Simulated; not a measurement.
# UB2PLYP/def2-TZVPP run of CH2N (SMILES C=[N])

Aim: the electronic atomisation energy of CH2N at UB2PLYP/def2-TZVPP, from 4 runs. 

The calculation is run with an electronic-structure code.

50 further runs of the same task are left out: 50 set aside as unsound or not needed.

## 1. Starting point

CH2N: 4 atoms, total charge 0, spin state doublet. As SMILES, `C=[N]`. The coordinates come from a PBE0-D4/def2-TZVP relaxation.

Bond lengths: C1–N2 1.237 Å, C1–H3 1.099 Å, C1–H4 1.099 Å. Angles: N2–C1–H3 121.4°, N2–C1–H4 121.4°, H3–C1–H4 117.1°.

## 2. A single-point energy at UB2PLYP/def2-TZVPP

The input, molecule.yaml:

```yaml
crystal:
  periodic: [false, false, false]
  atoms:
    - symbol: C
      position_ang: [-0.013600, -0.011010, -0.014470]
    - symbol: N
      position_ang: [0.727340, 0.588370, 0.773760]
    - symbol: H
      position_ang: [-0.870960, 0.487800, -0.486820]
    - symbol: H
      position_ang: [0.157230, -1.065160, -0.272460]
basis:
  gaussian: {orbitals: def2-TZVPP}
magnetization: {spin_polarized: true, initial_magnetization: 1}
hamiltonian: {xc: {name: B2PLYP}}
correlation: {frozen_orbitals: {C: 1, H: 0, "N": 1}}
accuracy: high
output: {orbitals: {seedname: orbitals}}
```

Launch:

```sh
$ dft run molecule.yaml --threads 1 --pin off --max-ram 3480MiB --events-out events.jsonl --progress --plain --runs-dir runs
```

Log:

```text
Warning: RAYON_NUM_THREADS=1 ignored (pool sized by the plan → 1); use --threads N
Functional definition: B2PLYP
  name "B2PLYP"
  parameter a = 0.53
  parameter c = 0.27
  exchange = (1 - a)*b88_x + a*exact_x
  correlation = (1 - c)*lyp_c + c*(mp2_os + mp2_ss)
1485 factors; integrals over basis functions are off by at most 3.7e-9 eV
mean field evaluation 1: about -2551.2640 eV, gradient 2.0e1 eV
mean field evaluation 2: about -2551.2664 eV, gradient 2.0e1 eV
mean field evaluation 4: about -2553.2442 eV, gradient 4.0e0 eV
mean field evaluation 8: about -2553.3328 eV, gradient 3.3e-1 eV
mean field evaluation 16: about -2553.3392 eV, gradient 6.9e-4 eV
mean field -2553.33919867 eV, -93.8334848357 hartree, gradient 9.2e-8 eV, S^2 0.777119; 0 other end points of the search recorded, 0 dependent functions left out
2 core orbitals not correlated: weight in the atoms' cores, before any rotation towards them, 1.000 or more for the frozen orbitals, at most 0.000 for the correlated occupied ones
reference -2553.33921721 eV, -93.8334855168 hartree; 6, 5 occupied and 82, 83 virtual orbitals, 1485 factors
second order -10.76341046 eV of doubles, -0.00000000 eV of singles
Total energy: -2556.24533803 eV, -93.9402834873 hartree
```

Wall time 4.5 s (1 thread of Arm Neoverse V2, shared host); peak memory 0.21 GiB.

## 3. The C atom at the same level

The input, job.yaml:

```yaml
crystal:
  periodic: [false, false, false]
  atoms:
    - {symbol: C, position_ang: [0.000000, 0.000000, 0.000000]}
basis:
  gaussian:
    orbitals: def2-TZVPP
correlation:
  frozen_orbitals: {C: 1}
hamiltonian:
  xc: {name: B2PLYP}
accuracy: high
magnetization:
  spin_polarized: true
  initial_magnetization: 2
```

Run the same way, it converges to -37.82703 Eh (log not shown).

## 4. The H atom at the same level

The input, molecule.yaml:

```yaml
crystal:
  periodic: [false, false, false]
  atoms:
    - {symbol: H, position_ang: [0.000000, 0.000000, 0.000000]}
basis:
  gaussian:
    orbitals: def2-TZVPP
accuracy: high
hamiltonian:
  xc: {name: B2PLYP}
magnetization:
  spin_polarized: true
  initial_magnetization: 1
correlation:
  frozen_orbitals: {H: 0}
```

Run the same way, it converges to -0.49861 Eh (log not shown).

## 5. The N atom at the same level

The input, job.yaml:

```yaml
crystal:
  periodic: [false, false, false]
  atoms:
    - {symbol: N, position_ang: [0.000000, 0.000000, 0.000000]}
basis:
  gaussian: {orbitals: def2-TZVPP}
accuracy: high
hamiltonian: {xc: {name: B2PLYP}}
correlation: {frozen_orbitals: {"N": 1}}
magnetization: {spin_polarized: true, initial_magnetization: 3}
```

Run the same way, it converges to -54.56930 Eh (log not shown).

## 6. Outcome

Level: UB2PLYP/def2-TZVPP, 2 core orbitals frozen.

| quantity | value |
| --- | --- |
| molecule: total energy | -93.94028 Eh |
| molecule: HOMO energy (SCF part's orbitals) (highest over α and β) | -9.43 eV |
| molecule: LUMO energy (SCF part's orbitals) (lowest over α and β) | -0.37 eV |
| molecule: ⟨S²⟩ | 0.777 |
| C atom: total energy | -37.82703 Eh |
| C atom: ⟨S²⟩ | 2.006 |
| H atom: total energy | -0.49861 Eh |
| H atom: ⟨S²⟩ | 0.750 |
| N atom: total energy | -54.56930 Eh |
| N atom: ⟨S²⟩ | 3.755 |
| electronic atomisation energy | 14.877 eV |

**Reading.** Taking the molecule apart into free atoms costs 14.88 eV (343 kcal/mol), before zero-point energy and without spin-orbit coupling.
